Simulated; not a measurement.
# MnAl26, 27 atoms: a single-point run on a GPU

Aim: the ground state of MnAl26 in a cell of 27 atoms at the typed geometry, and what it costs in time.

Computed with a development build (DFT, PBE, NC default, scalar-relativistic, unless a step's input says otherwise).

## 1. The system as given

The structure is cubic, space group Fm-3m (No. 225). Conventional cell: a = 12.150 Å, b = 12.150 Å, c = 12.150 Å, α = 90.00°, β = 90.00°, γ = 90.00°. Mn (site symmetry m-3m) has 12 Al at 2.86 Å as nearest neighbours. Al (site symmetry mm2) has 1 Mn at 2.86 Å and 11 Al at 2.86 Å as nearest neighbours. Al (site symmetry 3m) has 12 Al at 2.86 Å as nearest neighbours. Al (site symmetry 4mm) has 12 Al at 2.86 Å as nearest neighbours.

As a file:

```
CELL_PARAMETERS angstrom
0.00000 6.07500 6.07500
6.07500 0.00000 6.07500
6.07500 6.07500 0.00000
ATOMIC_POSITIONS crystal
Mn 0.00000 0.00000 0.00000
Al 0.00000 0.00000 0.33333
Al 0.00000 0.00000 0.66667
Al 0.00000 0.33333 0.00000
Al 0.00000 0.33333 0.33333
Al 0.00000 0.33333 0.66667
Al 0.00000 0.66667 0.00000
Al 0.00000 0.66667 0.33333
Al 0.00000 0.66667 0.66667
Al 0.33333 0.00000 0.00000
Al 0.33333 0.00000 0.33333
Al 0.33333 0.00000 0.66667
Al 0.33333 0.33333 0.00000
Al 0.33333 0.33333 0.33333
Al 0.33333 0.33333 0.66667
Al 0.33333 0.66667 0.00000
Al 0.33333 0.66667 0.33333
Al 0.33333 0.66667 0.66667
Al 0.66667 0.00000 0.00000
Al 0.66667 0.00000 0.33333
Al 0.66667 0.00000 0.66667
Al 0.66667 0.33333 0.00000
Al 0.66667 0.33333 0.33333
Al 0.66667 0.33333 0.66667
Al 0.66667 0.66667 0.00000
Al 0.66667 0.66667 0.33333
Al 0.66667 0.66667 0.66667
```

## 2. Running it

File input.yaml:

```yaml
crystal:
  lattice:
    - [0.0, 6.075, 6.075]
    - [6.075, 0.0, 6.075]
    - [6.075, 6.075, 0.0]
  atoms:
    - { symbol: Mn, position: [0.0, 0.0, 0.0], spin: 2.5 }
    - { symbol: Al, position: [0.0, 0.0, 0.33333333] }
    - { symbol: Al, position: [0.0, 0.0, 0.66666667] }
    - { symbol: Al, position: [0.0, 0.33333333, 0.0] }
    - { symbol: Al, position: [0.0, 0.33333333, 0.33333333] }
    - { symbol: Al, position: [0.0, 0.33333333, 0.66666667] }
    - { symbol: Al, position: [0.0, 0.66666667, 0.0] }
    - { symbol: Al, position: [0.0, 0.66666667, 0.33333333] }
    - { symbol: Al, position: [0.0, 0.66666667, 0.66666667] }
    - { symbol: Al, position: [0.33333333, 0.0, 0.0] }
    - { symbol: Al, position: [0.33333333, 0.0, 0.33333333] }
    - { symbol: Al, position: [0.33333333, 0.0, 0.66666667] }
    - { symbol: Al, position: [0.33333333, 0.33333333, 0.0] }
    - { symbol: Al, position: [0.33333333, 0.33333333, 0.33333333] }
    - { symbol: Al, position: [0.33333333, 0.33333333, 0.66666667] }
    - { symbol: Al, position: [0.33333333, 0.66666667, 0.0] }
    - { symbol: Al, position: [0.33333333, 0.66666667, 0.33333333] }
    - { symbol: Al, position: [0.33333333, 0.66666667, 0.66666667] }
    - { symbol: Al, position: [0.66666667, 0.0, 0.0] }
    - { symbol: Al, position: [0.66666667, 0.0, 0.33333333] }
    - { symbol: Al, position: [0.66666667, 0.0, 0.66666667] }
    - { symbol: Al, position: [0.66666667, 0.33333333, 0.0] }
    - { symbol: Al, position: [0.66666667, 0.33333333, 0.33333333] }
    - { symbol: Al, position: [0.66666667, 0.33333333, 0.66666667] }
    - { symbol: Al, position: [0.66666667, 0.66666667, 0.0] }
    - { symbol: Al, position: [0.66666667, 0.66666667, 0.33333333] }
    - { symbol: Al, position: [0.66666667, 0.66666667, 0.66666667] }
kpoints:
  mp_grid: { grid: [1, 1, 1], shift: [0, 0, 0] }
hamiltonian:
  xc: pbe
  pseudopotentials: { kind: nc }
magnetization:
  spin_polarized: true
scf:
  occupations: { method: fermi_dirac }
  lower_state_search: standard
output:
  dos: {}
```

Command:

```
$ dft run input.yaml --threads 8 --max-ram=40GiB --events-out ev
```

The file ev holds the program's event stream: a line an event, wall_s in seconds from launch. Shown abridged and rounded, without the events on hardware, phases and memory, routine notices, empty fields, tables of k points and occupations, and bookkeeping fields. The stream was stored slimmed: long arrays are kept only as their count, sum of squares and largest size, and of events that repeat many times not all were kept.

ev:

```text
{"event":"step_started","wall_s":0.028,"data":{"kind":"scf"}}
{"event":"scf_started","wall_s":0.357,"data":{"index":0,"role":"production"}}
{"event":"scf_iter","wall_s":0.996,"data":{"iter":1,"output_side_evaluated":false,"harris_foulkes_ev":-7400.285124,"e_count_term_ev":0.0,"delta":0.04159,"dr2_ev":24.641339,"dr2_mag_ev":1.346403,"dr2_mag_gated":true,"dr2_onsite_gated":false,"dr2_pauli_tau_gated":false,"ethr_ev":0.02657,"mixer_reset":false,"mag_mub":2.089866,"minority_exchange_residual_ev":0.0,"beta_mag":0.3,"m_abs_mub":2.65143}}
{"event":"scf_iter","wall_s":1.149,"data":{"iter":2,"output_side_evaluated":false,"harris_foulkes_ev":-7403.565592,"e_count_term_ev":0.0,"abs_delta_harris_foulkes_plus_count_term_ev":3.280468,"delta":0.07887,"dr2_ev":96.313025,"dr2_mag_ev":1.986872,"dr2_mag_gated":true,"dr2_onsite_gated":false,"dr2_pauli_tau_gated":false,"band_drift_ev":4.588543,"ethr_ev":0.0265,"mixer_reset":false,"mag_mub":2.414059,"minority_exchange_residual_ev":0.0,"beta_mag":0.3,"m_abs_mub":2.46614,"dr2_mag_threshold_ev":1.423e-08,"dr2_mag_threshold_reading_ev":1.986872}}
{"event":"scf_iter","wall_s":1.309,"data":{"iter":3,"output_side_evaluated":false,"harris_foulkes_ev":-7399.189929,"e_count_term_ev":0.0,"abs_delta_harris_foulkes_plus_count_term_ev":4.375662,"delta":0.01676,"dr2_ev":4.484849,"dr2_mag_ev":0.258083,"dr2_mag_gated":true,"dr2_onsite_gated":false,"dr2_pauli_tau_gated":false,"band_drift_ev":3.739616,"ethr_ev":0.0265,"mixer_reset":false,"mag_mub":2.194195,"minority_exchange_residual_ev":0.0,"beta_mag":0.116398,"m_abs_mub":2.837228,"period2_ratio":0.03858}}
{"event":"scf_iter","wall_s":1.456,"data":{"iter":4,"output_side_evaluated":false,"harris_foulkes_ev":-7398.934813,"e_count_term_ev":0.0,"abs_delta_harris_foulkes_plus_count_term_ev":0.255117,"delta":0.009975,"dr2_ev":1.224714,"dr2_mag_ev":0.08601,"dr2_mag_gated":true,"dr2_onsite_gated":false,"dr2_pauli_tau_gated":false,"band_drift_ev":0.442293,"ethr_ev":0.004822,"mixer_reset":false,"mag_mub":2.251305,"minority_exchange_residual_ev":0.0,"beta_mag":0.48204,"m_abs_mub":2.927828,"period2_ratio":0.805066,"dr2_mag_threshold_ev":7.497e-09,"dr2_mag_threshold_reading_ev":0.08601}}
{"event":"scf_iter","wall_s":1.605,"data":{"iter":5,"output_side_evaluated":false,"harris_foulkes_ev":-7398.682401,"e_count_term_ev":0.0,"abs_delta_harris_foulkes_plus_count_term_ev":0.252412,"delta":0.004917,"dr2_ev":0.16493,"dr2_mag_ev":0.01817,"dr2_mag_gated":true,"dr2_onsite_gated":false,"dr2_pauli_tau_gated":false,"band_drift_ev":0.200204,"ethr_ev":0.001317,"mixer_reset":false,"mag_mub":2.529911,"minority_exchange_residual_ev":0.0,"beta_mag":0.500607,"m_abs_mub":3.481271,"period2_ratio":1.081095,"dr2_mag_threshold_ev":7.76e-09,"dr2_mag_threshold_reading_ev":0.01817}}
{"event":"scf_iter","wall_s":1.751,"data":{"iter":6,"output_side_evaluated":false,"harris_foulkes_ev":-7398.680341,"e_count_term_ev":0.0,"abs_delta_harris_foulkes_plus_count_term_ev":0.002059,"delta":0.003663,"dr2_ev":0.175181,"dr2_mag_ev":0.01074,"dr2_mag_gated":true,"dr2_onsite_gated":false,"dr2_pauli_tau_gated":false,"band_drift_ev":0.238771,"ethr_ev":0.0001773,"mixer_reset":false,"mag_mub":2.62114,"minority_exchange_residual_ev":0.0,"beta_mag":0.532174,"m_abs_mub":3.656913,"period2_ratio":0.84862,"dr2_mag_threshold_ev":8.663e-09,"dr2_mag_threshold_reading_ev":0.01074}}
{"event":"scf_iter","wall_s":1.982,"data":{"iter":7,"output_side_evaluated":false,"harris_foulkes_ev":-7398.677453,"e_count_term_ev":0.0,"abs_delta_harris_foulkes_plus_count_term_ev":0.002888,"delta":0.001026,"dr2_ev":0.008495,"dr2_mag_ev":0.002897,"dr2_mag_gated":true,"dr2_onsite_gated":false,"dr2_pauli_tau_gated":false,"band_drift_ev":0.184895,"ethr_ev":9.482e-06,"mixer_reset":false,"mag_mub":2.674154,"minority_exchange_residual_ev":0.0,"beta_mag":0.663779,"m_abs_mub":3.82652,"period2_ratio":0.417187,"dr2_mag_threshold_ev":1.018e-08,"dr2_mag_threshold_reading_ev":0.002897}}
{"event":"scf_iter","wall_s":2.115,"data":{"iter":8,"output_side_evaluated":false,"harris_foulkes_ev":-7398.678408,"e_count_term_ev":0.0,"abs_delta_harris_foulkes_plus_count_term_ev":0.0009543,"delta":0.0006064,"dr2_ev":0.003181,"dr2_mag_ev":0.0004579,"dr2_mag_gated":true,"dr2_onsite_gated":false,"dr2_pauli_tau_gated":false,"band_drift_ev":0.0476,"ethr_ev":9.135e-06,"mixer_reset":false,"mag_mub":2.705763,"minority_exchange_residual_ev":0.0,"beta_mag":0.664278,"m_abs_mub":3.934241,"period2_ratio":1.151282,"dr2_mag_threshold_ev":1.116e-08,"dr2_mag_threshold_reading_ev":0.0004579}}
{"event":"scf_iter","wall_s":2.231,"data":{"iter":9,"output_side_evaluated":false,"harris_foulkes_ev":-7398.678619,"e_count_term_ev":0.0,"abs_delta_harris_foulkes_plus_count_term_ev":0.0002108,"delta":0.0001727,"dr2_ev":0.0001535,"dr2_mag_ev":4.838e-05,"dr2_mag_gated":true,"dr2_onsite_gated":false,"dr2_pauli_tau_gated":false,"band_drift_ev":0.03339,"ethr_ev":3.421e-06,"mixer_reset":false,"mag_mub":2.71619,"minority_exchange_residual_ev":0.0,"beta_mag":0.832139,"m_abs_mub":3.978922,"period2_ratio":1.525947,"dr2_mag_threshold_ev":1.161e-08,"dr2_mag_threshold_reading_ev":4.838e-05}}
{"event":"scf_iter","wall_s":2.389,"data":{"iter":10,"output_side_evaluated":false,"harris_foulkes_ev":-7398.678678,"e_count_term_ev":0.0,"abs_delta_harris_foulkes_plus_count_term_ev":5.953e-05,"delta":7.346e-05,"dr2_ev":1.84e-05,"dr2_mag_ev":7.123e-06,"dr2_mag_gated":true,"dr2_onsite_gated":false,"dr2_pauli_tau_gated":false,"band_drift_ev":0.009252,"ethr_ev":1.651e-07,"mixer_reset":false,"mag_mub":2.719196,"minority_exchange_residual_ev":0.0,"beta_mag":0.807097,"m_abs_mub":3.996102,"period2_ratio":1.433604,"dr2_mag_threshold_ev":1.177e-08,"dr2_mag_threshold_reading_ev":7.123e-06}}
{"event":"scf_iter","wall_s":2.519,"data":{"iter":11,"output_side_evaluated":false,"harris_foulkes_ev":-7398.678682,"e_count_term_ev":0.0,"abs_delta_harris_foulkes_plus_count_term_ev":4e-06,"delta":4.66e-05,"dr2_ev":2.551e-05,"dr2_mag_ev":1.537e-06,"dr2_mag_gated":true,"dr2_onsite_gated":false,"dr2_pauli_tau_gated":false,"band_drift_ev":0.005172,"ethr_ev":1.978e-08,"mixer_reset":false,"mag_mub":2.719757,"minority_exchange_residual_ev":0.0,"beta_mag":0.817613,"m_abs_mub":4.000153,"period2_ratio":1.585426,"dr2_mag_threshold_ev":1.181e-08,"dr2_mag_threshold_reading_ev":1.537e-06}}
{"event":"scf_iter","wall_s":2.634,"data":{"iter":12,"output_side_evaluated":false,"harris_foulkes_ev":-7398.678682,"e_count_term_ev":0.0,"abs_delta_harris_foulkes_plus_count_term_ev":4.816e-08,"delta":1.671e-05,"dr2_ev":2.732e-06,"dr2_mag_ev":3.562e-07,"dr2_mag_gated":true,"dr2_onsite_gated":false,"dr2_pauli_tau_gated":false,"band_drift_ev":0.002122,"ethr_ev":1.978e-08,"mixer_reset":false,"mag_mub":2.720269,"minority_exchange_residual_ev":0.0,"beta_mag":0.892438,"m_abs_mub":4.002116,"period2_ratio":0.568597,"dr2_mag_threshold_ev":1.183e-08,"dr2_mag_threshold_reading_ev":3.562e-07}}
{"event":"scf_iter","wall_s":2.753,"data":{"iter":13,"output_side_evaluated":false,"harris_foulkes_ev":-7398.678682,"e_count_term_ev":0.0,"abs_delta_harris_foulkes_plus_count_term_ev":1.72e-07,"delta":4.903e-06,"dr2_ev":2.702e-07,"dr2_mag_ev":3.421e-08,"dr2_mag_gated":true,"dr2_onsite_gated":false,"dr2_pauli_tau_gated":false,"band_drift_ev":0.0007871,"ethr_ev":2.938e-09,"mixer_reset":false,"mag_mub":2.720589,"minority_exchange_residual_ev":0.0,"beta_mag":0.946219,"m_abs_mub":4.003403,"period2_ratio":1.534213,"dr2_mag_threshold_ev":1.185e-08,"dr2_mag_threshold_reading_ev":3.421e-08}}
{"event":"scf_iter","wall_s":3.755,"data":{"iter":14,"free_energy_ev":-7398.678682,"output_side_evaluated":true,"harris_foulkes_ev":-7398.678682,"e_count_term_ev":0.0,"abs_delta_harris_foulkes_plus_count_term_ev":3.555e-08,"delta":1.547e-06,"dr2_ev":1.193e-08,"dr2_mag_ev":3.197e-09,"dr2_mag_gated":true,"dr2_onsite_gated":false,"dr2_pauli_tau_gated":false,"band_drift_ev":0.000289,"ethr_ev":2.906e-10,"mixer_reset":false,"mag_mub":2.720705,"minority_exchange_residual_ev":0.0,"m_abs_mub":4.00392,"dr2_mag_threshold_ev":1.185e-08,"dr2_mag_threshold_reading_ev":3.197e-09}}
{"event":"scf_done","wall_s":3.756,"data":{"n_iterations":14,"n_hpsi":6544,"n_hpsi_bands":1478,"free_energy_ev":-7398.678682,"lagrangian_ev":-7398.678682,"components":{"e_band":-40.960743,"e_kinetic":1932.592332,"e_local":-3898.52003,"e_nonlocal":89.092099,"e_hartree":1533.110166,"e_xc":-4096.017582,"e_vxc":-1230.337299,"e_exx":0.0,"e_hubbard":0.0,"e_vhub":0.0,"e_paw":0.0,"e_vpaw":0.0,"e_vtau":0.0,"e_constraint_dc":0.0,"e_ewald":-2958.691461,"e_disp":0.0,"e_smearing":-0.244206,"e_veff_alias":-7.64e-11,"e_penalty":0.0},"n_electrons":93.0,"spin_occupation_sums":[47.860352,45.139648],"spin_contamination":0.279891,"fermi_energy_ev":7.828398,"magnetization_mub":2.720705,"absolute_magnetization_mub":4.00392,"site_moments_mub":[2.019393,0.0226,0.0226,0.0226,0.005005,0.0226,0.0226,0.0226,0.005005,0.0226,0.005005,0.0226,0.005005,0.005005,-0.001721,0.0226,-0.001721,-0.001721,0.0226,0.0226,0.005005,0.0226,-0.001721,-0.001721,0.005005,-0.001721,0.005005],"missing_band_search":"by_band_table","post_processed":false,"stopped_at_budget":false,"ns_held":false,"mixing_algorithm":"MSR1","dielectric_reading":{"verdict":"not_negative","readings":[{"re":0.371391,"abs_im":0.0,"n_memories":7},{"re":0.296027,"abs_im":0.0,"n_memories":7},{"re":0.301227,"abs_im":0.0,"n_memories":7},{"re":0.307571,"abs_im":0.0,"n_memories":7}],"read_at":"this_close"}}}
{"event":"finished","wall_s":8.913,"data":{"n_iterations":14,"converged":true,"free_energy_ev":-7398.678682,"memory":{"peak_rss_gib":1.7901}}}
{"event":"device_alloc_peak","wall_s":8.941,"data":{"alloc_peak_gib":[3.656757]}}
{"event":"step_finished","wall_s":8.941,"data":{"kind":"scf"}}
```

Wall time 9.7 s (1 × NVIDIA GB300 with 8 threads of Arm Neoverse V2 (Grace), shared host); peak host memory 1.8 GiB. GPU memory at its peak: 3.7 GiB.

## 3. Derived from the events

Residual in the first SCF:

pass, log10 dr2 and a bar:
```
        1        1.4 ############################
        2        2.0 ##############################
        3        0.7 ##########################
        4        0.1 ########################
        5       -0.8 ######################
        6       -0.8 ######################
        7       -2.1 ##################
        8       -2.5 ################
        9       -3.8 ############
       10       -4.7 ##########
       11       -4.6 ##########
       12       -5.6 #######
       13       -6.6 ####
       14       -7.9
```

Time by stage:

```tsv
stage	seconds	share (%)
start-up	0.36	4
first SCF	3.4	38
all after it	5.2	58
```

## 4. Summary of results

| quantity | value |
| --- | --- |
| time per pass of the first SCF | 0.24 s |
| free energy | -7398.6787 eV (-274.0251 eV/atom) |
| electrons solved for | 93 |
| SCF passes in all | 14 |
| total and absolute magnetisation | 2.72, 4.00 μB |
| site moments | Mn +2.02, Al -0.00 to +0.02 μB |
| wall time | 9.7 s (1 × NVIDIA GB300 with 8 threads of Arm Neoverse V2 (Grace), shared host) |

What this shows: The largest share of the engine's clock (58 %) was the work after the first SCF. Another start could end lower. With one magnetic atom in the cell no antiparallel order can form. The k sampling stands for a supercell only 7 Å thick at its thinnest, so the values belong to these settings.
